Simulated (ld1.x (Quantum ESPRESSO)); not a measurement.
# Pseudopotential generation for neodymium: TM, PBE

Do these settings give a usable potential? It is generated, then checked for transferability, scattering, ghosts and hardness.

Method: ld1.x (Quantum ESPRESSO) 7.5, PBE, scalar-relativistic.

**1. Starting point**

The settings as typed:

| Property | Result |
| --- | --- |
| element | neodymium (Nd, Z = 60) |
| type | norm-conserving Troullier–Martins (Kleinman–Bylander form) |
| frozen core | [Xe] |
| valence charge | 6 |
| reference configuration | 4f4 5d0 6s2 6p0 |
| partial waves | 6s (bound): rc 2.70 bohr; 6p (bound, empty): rc 3.45 bohr; 4f (bound): rc 1.65 bohr; 5d (bound, empty): rc 2.80 bohr |
| local potential | the d channel |
| core correction | Bessel-smoothed model core inside 0.85 bohr |

The outer shells as boxes (Hund's rule for the drawing; the calculation is spin-unpolarised):

```
[Xe] core
4f [↑ ][↑ ][↑ ][↑ ][  ][  ][  ]
5d [  ][  ][  ][  ][  ]
6s [↑↓]
6p [  ][  ][  ]
```

**2. Generation**

The input, Nd.in:

```
 &input
   title='Nd', zed=60., rel=1, dft='PBE', iswitch=3,
   config='[Xe] 4f4 5d0 6s2 6p0',
   nld=4, rlderiv=3.75, eminld=-2.0, emaxld=5.0, deld=0.02
 /
 &inputp
   pseudotype=2, tm=.true., lloc=2,
   nlcc=.true., new_core_ps=.true., rcore=0.85,
   file_pseudopw='Nd.UPF', file_wfcaegen='ae.wfc', file_wfcncgen='nc.wfc', file_beta='beta', file_chi='chi'
 /
4
6S  1  0   2.00   0.00  2.70  2.70  0.0
6P  2  1   0.00   0.00  3.45  3.45  0.0
4F  4  3   4.00   0.00  1.65  1.65  0.0
5D  3  2   0.00   0.00  2.80  2.80  0.0
 &test
   configts(1)='4f4 5d0 6s2 6p0'
 /
```

Started as:

```console
$ ld1.x < Nd.in > Nd.out
```

The output, Nd.out (without the banner and most projector matrices):

```text
     Program LD1 v.7.5
     --------------------------- All-electron run ----------------------------

     Nd
     scalar relativistic calculation

     atomic number is 60.00
     dft =PBE   lsd =0 sic =0 latt =0  beta=0.20 tr2=1.0E-14
     Exchange-correlation= PBE
                           (   1   4   3   4   0   0   0)
     mesh =1257 r(mesh) = 100.04854 a.u. xmin = -7.00 dx = 0.01250
     1 Ry =  13.60569312 eV, c = 137.03599908

     n l     nl                  e(Ry)          e(Ha)          e(eV)
     1 0     1S 1( 2.00)     -3190.1189     -1595.0594    -43403.7785
     2 0     2S 1( 2.00)      -515.9784      -257.9892     -7020.2431
     2 1     2P 1( 6.00)      -461.2298      -230.6149     -6275.3515
     3 0     3S 1( 2.00)      -111.9436       -55.9718     -1523.0700
     3 1     3P 1( 6.00)       -94.6801       -47.3401     -1288.1884
     4 0     4S 1( 2.00)       -22.2614       -11.1307      -302.8824
     4 1     4P 1( 6.00)       -16.6084        -8.3042      -225.9694
     3 2     3D 1(10.00)       -70.7413       -35.3706      -962.4844
     5 0     5S 1( 2.00)        -2.9740        -1.4870       -40.4628
     5 1     5P 1( 6.00)        -1.6235        -0.8117       -22.0885
     4 2     4D 1(10.00)        -8.5754        -4.2877      -116.6739
     4 3     4F 1( 4.00)        -0.1287        -0.0644        -1.7511
     5 2     5D 1( 0.00)        -0.1409        -0.0705        -1.9173
     6 0     6S 1( 2.00)        -0.2574        -0.1287        -3.5017
     6 1     6P 1( 0.00)        -0.0905        -0.0453        -1.2318

     final scf error:  2.0E-15 reached in  33 iterations

     Etot =  -19247.976099 Ry,   -9623.988049 Ha, -261882.056035 eV

     Ekin =   20487.125564 Ry,   10243.562782 Ha,  278741.543393 eV
     Encl =  -46749.361189 Ry,  -23374.680594 Ha, -636057.462031 eV
     Eh   =    7458.516287 Ry,    3729.258143 Ha,  101478.283748 eV
     Exc  =    -444.256760 Ry,    -222.128380 Ha,   -6044.421145 eV

     normalization and overlap integrals

     s(1S/1S) =  1.000000  <r> =   0.0236  <r2> =    0.0008  r(max) =   0.0151
     s(2S/2S) =  1.000000  <r> =   0.1010  <r2> =    0.0120  r(max) =   0.0857
     s(2P/2P) =  1.000000  <r> =   0.0888  <r2> =    0.0096  r(max) =   0.0693
     s(3S/3S) =  1.000000  <r> =   0.2663  <r2> =    0.0810  r(max) =   0.2449
     s(3P/3P) =  1.000000  <r> =   0.2645  <r2> =    0.0811  r(max) =   0.2389
     s(4S/4S) =  1.000000  <r> =   0.6073  <r2> =    0.4161  r(max) =   0.5659
     s(4P/4P) =  1.000000  <r> =   0.6431  <r2> =    0.4703  r(max) =   0.5875
     s(3D/3D) =  1.000000  <r> =   0.2417  <r2> =    0.0688  r(max) =   0.1956
     s(5S/5S) =  1.000000  <r> =   1.4729  <r2> =    2.4409  r(max) =   1.3240
     s(5P/5P) =  1.000000  <r> =   1.7289  <r2> =    3.3995  r(max) =   1.5003
     s(4D/4D) =  1.000000  <r> =   0.7070  <r2> =    0.5802  r(max) =   0.6176
     s(4F/4F) =  1.000001  <r> =   1.1296  <r2> =    1.8440  r(max) =   0.6657
     s(5D/5D) =  1.000000  <r> =   3.3226  <r2> =   13.7749  r(max) =   2.2382
     s(6S/6S) =  1.000000  <r> =   4.4360  <r2> =   22.3352  r(max) =   3.7835
     s(6P/6P) =  1.000000  <r> =   6.1391  <r2> =   43.2793  r(max) =   5.0438

     ------------------------ End of All-electron run ------------------------

     --------------------- Generating NC pseudopotential ---------------------

      Generating local pot.: lloc=2, matching radius rcloc =   2.8000

      Computing core charge for nlcc:

       r > 0.85 : true rho core
      Core charge pseudized with two Bessel functions
      Integrated core pseudo-charge :  34.82

      Wfc   6S  rcut= 2.734  Using Troullier-Martins method

      Wfc   6P  rcut= 3.423  Using Troullier-Martins method

      Wfc   4F  rcut= 1.658  Using Troullier-Martins method

     ------------------- End of pseudopotential generation -------------------

     [... the all-electron block is printed once more ...]


     Computing logarithmic derivative in   3.76002
     Computing logarithmic derivative in   3.76002
     Computing the partial wave expansion
     R is outside the sphere for l=    0 j= 0.00
     R is outside the sphere for l=    1 j= 0.00
       no projector for channel:   2
     R is outside the sphere for l=    3 j= 0.00

     ---------------------- Testing the pseudopotential ----------------------

     Nd
     scalar relativistic calculation

     atomic number is 60.00   valence charge is  6.00
     dft =PBE   lsd =0 sic =0 latt =0  beta=0.20 tr2=1.0E-14
     mesh =1257 r(mesh) = 100.04854 xmin = -7.00 dx = 0.01250

     n l     nl             e AE (Ry)        e PS (Ry)    De AE-PS (Ry)
     4 3     4F   1( 4.00)       -0.12871       -0.12871       -0.00000
     3 2     5D   1( 0.00)       -0.14092       -0.14092       -0.00000
     1 0     6S   1( 2.00)       -0.25737       -0.25737       -0.00000
     2 1     6P   1( 0.00)       -0.09054       -0.09054       -0.00000

     eps = 2.7E-15  iter =  8

     Etot =  -19247.976099 Ry,   -9623.988049 Ha, -261882.056035 eV
     Etotps =  -120.110427 Ry,     -60.055213 Ha,   -1634.185605 eV

     Ekin =      74.271188 Ry,      37.135594 Ha,    1010.510992 eV
     Encl =     -45.020318 Ry,     -22.510159 Ha,    -612.532632 eV
     Ehrt =      17.731746 Ry,       8.865873 Ha,     241.252692 eV
     Ecxc =    -112.117901 Ry,     -56.058950 Ha,   -1525.441754 eV
     (Ecc =    -101.731429 Ry,     -50.865714 Ha,   -1384.126603 eV)
     Epseu=     -54.975141 Ry,     -27.487571 Ha,    -747.974902 eV

     ---------------------- End of pseudopotential test ----------------------
```

It took 2.1 s on 1 thread of Neoverse-V1, shared host. (Generation and the later configuration tests together.)

Partial waves on a coarse radial grid (AE all-electron, PS pseudo):

```csv
r (bohr),4f AE,4f PS
0.173,0.1953,0.0184
0.345,0.6428,0.2167
0.518,0.9010,0.6611
0.690,0.9516,1.0290
0.862,0.8973,1.0794
1.035,0.8062,0.9235
1.208,0.7101,0.7493
1.380,0.6209,0.6263
1.553,0.5404,0.5405
1.725,0.4703,0.4703
1.898,0.4093,0.4093
2.070,0.3572,0.3572
2.242,0.3125,0.3125
2.415,0.2742,0.2742
2.588,0.2415,0.2415
2.760,0.2138,0.2138
2.932,0.1900,0.1900
3.105,0.1694,0.1694
3.278,0.1518,0.1518
3.450,0.1366,0.1366
3.623,0.1233,0.1233
3.795,0.1118,0.1118
3.968,0.1015,0.1015
4.140,0.0925,0.0925
4.312,0.0844,0.0844
4.485,0.0771,0.0771
```

**3. Transferability test**

The input, Nd.test.in:

```
 &input
   title='Nd', zed=60., rel=1, dft='PBE', iswitch=2,
   config='[Xe] 4f4 5d0 6s2 6p0'
 /
 &test
   file_pseudo='Nd.UPF', nconf=8,
   configts(1)='4f4 5d0 6s2 6p0',
   configts(2)='4f4 5d0 6s1 6p0',
   configts(3)='4f4 5d0 6s0 6p0',
   configts(4)='4f3 5d0 6s0 6p0',
   configts(5)='4f3 5d0 6s2 6p0',
   configts(6)='4f4 5d0 6s0 6p1',
   configts(7)='4f4 5d0 6s1 6p1',
   configts(8)='4f2 5d0 6s0 6p0'
 /
```

Started as:

```console
$ ld1.x < Nd.test.in > Nd.test.out
```

Nd.test.out, the pseudopotential blocks, each with the warnings that came before it:

```text
     ---------------------- Testing the pseudopotential ----------------------

     Nd
     scalar relativistic calculation

     atomic number is 60.00   valence charge is  6.00
     dft =PBE   lsd =0 sic =0 latt =0  beta=0.20 tr2=1.0E-14
     mesh =1257 r(mesh) = 100.04854 xmin = -7.00 dx = 0.01250

     n l     nl             e AE (Ry)        e PS (Ry)    De AE-PS (Ry)
     4 3     4F   1( 4.00)       -0.12871       -0.12871       -0.00000
     3 2     5D   1( 0.00)       -0.14092       -0.14092       -0.00000
     1 0     6S   1( 2.00)       -0.25737       -0.25737       -0.00000
     2 1     6P   1( 0.00)       -0.09054       -0.09054       -0.00000

     eps = 6.1E-15  iter =  8

     Etot =  -19247.976098 Ry,   -9623.988049 Ha, -261882.056035 eV
     Etotps =  -120.110426 Ry,     -60.055213 Ha,   -1634.185603 eV

     Ekin =      74.271188 Ry,      37.135594 Ha,    1010.510994 eV
     Encl =     -45.020318 Ry,     -22.510159 Ha,    -612.532631 eV
     Ehrt =      17.731746 Ry,       8.865873 Ha,     241.252691 eV
     Ecxc =    -112.117901 Ry,     -56.058950 Ha,   -1525.441754 eV
     (Ecc =    -101.731429 Ry,     -50.865714 Ha,   -1384.126603 eV)
     Epseu=     -54.975141 Ry,     -27.487571 Ha,    -747.974903 eV

     ---------------------- End of pseudopotential test ----------------------

     Warning: n=2, l=1 expected 0 nodes, found 1
     ---------------------- Testing the pseudopotential ----------------------

     Nd
     [...]
     n l     nl             e AE (Ry)        e PS (Ry)    De AE-PS (Ry)
     4 3     4F   1( 4.00)       -0.56207       -0.56880        0.00672  !
     3 2     5D   1( 0.00)       -0.53759       -0.54070        0.00311
     1 0     6S   1( 1.00)       -0.60255       -0.60410        0.00155
     2 1     6P   1( 0.00)       -0.38499       -0.38499        0.00000

     eps = 6.7E-15  iter = 10

     Etot =  -19247.549946 Ry,   -9623.774973 Ha, -261876.257938 eV
     Etotps =  -119.683500 Ry,     -59.841750 Ha,   -1628.376976 eV
     dEtot_ae =       0.426152 Ry
     dEtot_ps =       0.426926 Ry,   Delta E=      -0.000774 Ry

     [...]
     ---------------------- End of pseudopotential test ----------------------

     ---------------------- Testing the pseudopotential ----------------------

     Nd
     [...]
     n l     nl             e AE (Ry)        e PS (Ry)    De AE-PS (Ry)
     4 3     4F   1( 4.00)       -1.07123       -1.08980        0.01857  !
     3 2     5D   1( 0.00)       -0.99726       -1.00794        0.01068  !
     1 0     6S   1( 0.00)       -0.98448       -0.99076        0.00628  !
     2 1     6P   1( 0.00)       -0.70745       -0.70745        0.00000

     eps = 8.5E-17  iter =  7

     Etot =  -19246.757139 Ry,   -9623.378569 Ha, -261865.471244 eV
     Etotps =  -118.887289 Ry,     -59.443645 Ha,   -1617.543971 eV
     dEtot_ae =       1.218960 Ry
     dEtot_ps =       1.223137 Ry,   Delta E=      -0.004178 Ry

     [...]
     ---------------------- End of pseudopotential test ----------------------

     Warning: n=4, l=3 expected 0 nodes, found 1
     ---------------------- Testing the pseudopotential ----------------------

     Nd
     [...]
     n l     nl             e AE (Ry)        e PS (Ry)    De AE-PS (Ry)
     4 3     4F   1( 3.00)       -2.26253       -2.51739        0.25487  !
     3 2     5D   1( 0.00)       -1.77290       -1.87034        0.09744  !
     1 0     6S   1( 0.00)       -1.56798       -1.58897        0.02098  !
     2 1     6P   1( 0.00)       -1.21126       -1.21126        0.00000

     eps = 4.7E-17  iter =  7

     Etot =  -19245.107187 Ry,   -9622.553593 Ha, -261843.022501 eV
     Etotps =  -117.111690 Ry,     -58.555845 Ha,   -1593.385714 eV
     dEtot_ae =       2.868912 Ry
     dEtot_ps =       2.998736 Ry,   Delta E=      -0.129825 Ry

     [...]
     ---------------------- End of pseudopotential test ----------------------

     ---------------------- Testing the pseudopotential ----------------------

     Nd
     [...]
     n l     nl             e AE (Ry)        e PS (Ry)    De AE-PS (Ry)
     4 3     4F   1( 3.00)       -1.12236       -1.36546        0.24310  !
     3 2     5D   1( 0.00)       -0.73900       -0.81155        0.07255  !
     1 0     6S   1( 2.00)       -0.71219       -0.72055        0.00836  !
     2 1     6P   1( 0.00)       -0.45753       -0.45753        0.00000

     eps = 7.7E-16  iter =  9

     Etot =  -19247.374456 Ry,   -9623.687228 Ha, -261873.870276 eV
     Etotps =  -119.403016 Ry,     -59.701508 Ha,   -1624.560787 eV
     dEtot_ae =       0.601642 Ry
     dEtot_ps =       0.707411 Ry,   Delta E=      -0.105769 Ry

     [...]
     ---------------------- End of pseudopotential test ----------------------

     BEWARE! Errors in PS-KS equations
     Warning: n=1, l=0 expected 0 nodes, found 3
     Warning: n=3, l=2 expected 0 nodes, found 1
     ---------------------- Testing the pseudopotential ----------------------

     Nd
     [...]
     n l     nl             e AE (Ry)        e PS (Ry)    De AE-PS (Ry)
     4 3     4F   1( 4.00)       -0.64523       -0.75811        0.11288  !
     3 2     5D   1( 0.00)       -0.60250       -0.60250        0.00000
     1 0     6S   1( 0.00)       -0.65042       -0.65042        0.00000
     2 1     6P   1( 1.00)       -0.43113       -0.43113        0.00000

     eps = 4.7E-25  iter =  6

     Etot =  -19247.331379 Ry,   -9623.665690 Ha, -261873.284183 eV
     Etotps =  -105.195003 Ry,     -52.597502 Ha,   -1431.250934 eV
     dEtot_ae =       0.644719 Ry
     dEtot_ps =      14.915423 Ry,   Delta E=     -14.270704 Ry

     [...]
     ---------------------- End of pseudopotential test ----------------------

     ---------------------- Testing the pseudopotential ----------------------

     Nd
     [...]
     n l     nl             e AE (Ry)        e PS (Ry)    De AE-PS (Ry)
     4 3     4F   1( 4.00)       -0.21554       -0.23208        0.01654  !
     3 2     5D   1( 0.00)       -0.20814       -0.21488        0.00674  !
     1 0     6S   1( 1.00)       -0.30609       -0.30921        0.00312
     2 1     6P   1( 1.00)       -0.13081       -0.13146        0.00064

     eps = 4.9E-15  iter = 15

     Etot =  -19247.805062 Ry,   -9623.902531 Ha, -261879.728970 eV
     Etotps =  -119.938298 Ry,     -59.969149 Ha,   -1631.843682 eV
     dEtot_ae =       0.171036 Ry
     dEtot_ps =       0.172128 Ry,   Delta E=      -0.001092 Ry

     [...]
     ---------------------- End of pseudopotential test ----------------------

     BEWARE! Errors in PS-KS equations
     ---------------------- Testing the pseudopotential ----------------------

     Nd
     [...]
     n l     nl             e AE (Ry)        e PS (Ry)    De AE-PS (Ry)
     4 3     4F   1( 2.00)       -3.65761       -4.19135        0.53374  !
     3 2     5D   1( 0.00)       -2.66043       -2.88156        0.22113  !
     1 0     6S   1( 0.00)       -2.22869       -2.22869        0.00000
     2 1     6P   1( 0.00)       -1.79880       -1.79880        0.00000

     eps = 3.8E-17  iter =  7

     Etot =  -19242.158684 Ry,   -9621.079342 Ha, -261802.906073 eV
     Etotps =  -113.772023 Ry,     -56.886012 Ha,   -1547.947238 eV
     dEtot_ae =       5.817415 Ry
     dEtot_ps =       6.338403 Ry,   Delta E=      -0.520988 Ry

     [...]
     ---------------------- End of pseudopotential test ----------------------
```

2 tests gave no usable energy difference (4f4 5d0 6s0 6p1; 4f2 5d0 6s0 6p0).

Energies count from the reference configuration 4f4 5d0 6s2 6p0; the error is all-electron less pseudo. A star marks tests that logged a warning.

| valence configuration | charge | ΔE all-electron (eV) | error AE − PS (meV) |
| --- | --- | --- | --- |
| 4f4 5d0 6s1 6p0 * | +1 | 5.798 | -11 |
| 4f4 5d0 6s0 6p0 | +2 | 16.585 | -57 |
| 4f3 5d0 6s0 6p0 * | +3 | 39.034 | -1766 |
| 4f3 5d0 6s2 6p0 | +1 | 8.186 | -1439 |
| 4f4 5d0 6s1 6p1 | 0 | 2.327 | -15 |

**4. Does it scatter like the atom?**

Taken from the files of the generation run. The phase is arctan(r·u′/u) with u = r·R, unwrapped, with energies in Ry. A pole is an energy at which the radial function vanishes at the test radius. The pseudo phase is shifted by a multiple of π to meet the all-electron one at the reference energy. Levels narrower than the energy grid can be missing from the poles. The last column is the largest difference on the grid between −1 and +1 Ry.

| channel | radius (bohr) | reference (Ry) | poles AE | poles PS | window around the reference with phases within 0.05 rad (Ry) | largest difference near zero (rad) |
| --- | --- | --- | --- | --- | --- | --- |
| s | 3.76 | -0.26 | 0.98 | -1.20, 1.02, 4.00 | -1.1 to 2.3 | 0.015 |
| p | 3.76 | -0.09 | -1.58, 1.81 | -0.15, 2.14 | -0.1 to 0.1 | 3.110 |
| d | 3.76 | -0.14 | 0.21, 3.36 | 0.21, 3.28 | below 1.4 | 0.004 |
| f | 3.76 | -0.13 | -0.11, 2.13 | -0.11, 2.29 | below 0.8 | 0.095 |

Phases (rad) along the scan:

```csv
E (Ry),p AE,p PS,f AE,f PS
-2.00,1.331,1.366,1.399,1.399
-1.52,-1.682,1.333,1.380,1.380
-1.04,-1.821,1.279,1.351,1.351
-0.56,-1.931,1.176,1.300,1.300
-0.08,-2.232,-2.231,-1.733,-1.732
0.40,-3.657,-3.379,-2.044,-2.036
0.88,-4.449,-4.330,-2.897,-2.801
1.36,-4.631,-4.565,-4.353,-4.294
1.84,-4.717,-4.667,-4.634,-4.601
2.32,-4.782,-4.737,-4.753,-4.718
2.80,-4.853,-4.809,-4.863,-4.803
3.28,-4.978,-4.944,-5.098,-4.911
3.76,-5.429,-5.976,-6.763,-5.194
4.24,-7.205,-7.598,-7.603,-6.885
4.72,-7.621,-7.758,-7.747,-7.584
```

**5. Cutoff and ghost test in a Bessel basis**

This step uses the generator's waves and projectors in a separate script. Basis: spherical Bessel functions vanishing at 20 bohr, q² up to the cutoff; potential fixed at the reference.

All-electron valence levels (Ry): 6s -0.2574, 6p -0.0905, 4f -0.1287, 5d -0.1409. The lowest levels of each channel (Ry) by cutoff; the last column sums, over occupied levels, occupation times the distance from the level at 400 Ry. A positive value at high cutoff is not a bound level.

```csv
cutoff (Ry),s #1,s #2,p #1,p #2,f #1,d #1,Σ f·Δε (mRy)
8,-1.1187,-0.2531,-0.0911,0.0019,0.0890,-0.1225,879.2
18,-1.2167,-0.2570,-0.1487,-0.0904,0.0890,-0.1409,871.5
30,-1.2175,-0.2572,-0.1492,-0.0905,0.0890,-0.1409,871.0
50,-1.2180,-0.2574,-0.1496,-0.0905,0.0889,-0.1409,870.6
70,-1.2180,-0.2574,-0.1496,-0.0905,0.0888,-0.1409,870.1
110,-1.2180,-0.2574,-0.1496,-0.0905,-0.1067,-0.1409,87.9
140,-1.2181,-0.2574,-0.1496,-0.0905,-0.1277,-0.1409,4.2
160,-1.2181,-0.2574,-0.1496,-0.0905,-0.1284,-0.1409,1.2
200,-1.2181,-0.2574,-0.1496,-0.0905,-0.1285,-0.1409,0.7
260,-1.2181,-0.2574,-0.1496,-0.0905,-0.1287,-0.1409,0.0
400,-1.2181,-0.2574,-0.1496,-0.0905,-0.1287,-0.1409,0.0
```

The sum stays within 10 mRy from 140 Ry and within 1 mRy from 200 Ry. The sum leaves out empty levels, which can need more. Ghost test: ghost states, bound below the all-electron valence or empty levels of the same l: s at -16.6 eV, p at -2.04 eV.

**6. Results**

| quantity | value |
| --- | --- |
| cutoffs for 10 and 1 mRy, occupied levels | 140 Ry and 200 Ry |
| bound ghosts | s at -16.57 eV, p at -2.04 eV |
| largest test error (AE − PS) | -1766 meV, for 4f3 5d0 6s0 6p0 (one of 4 tests with a warning) (2 tests unsolved) |
| largest phase difference near zero energy, channels read | 3.110 rad |

In words: A bound ghost (s, p) makes it unfit for use: electrons can fall into a state that the atom doesn't have. By total energies transferability is poor: the largest error is 1766 meV on 39.0 eV, for 4f3 5d0 6s0 6p0. Of the tests 2 gave no usable energy difference, which is a warning in itself. By its cutoff, 140 Ry for the looser tolerance, it is very hard. The slowest occupied level is 4f: taken alone it needs 160 Ry to come within 1 mRy, against 12 Ry for 6s. Of the channels read, p scatters worst near zero energy, by up to 3.11 rad. A step near π is an extra or missing state, not a misfit of shape. The pseudo curves have poles with no partner nearby in the atom's: s at -1.20 Ry, p at -0.15 Ry. All of this concerns the isolated atom, not yet a solid.
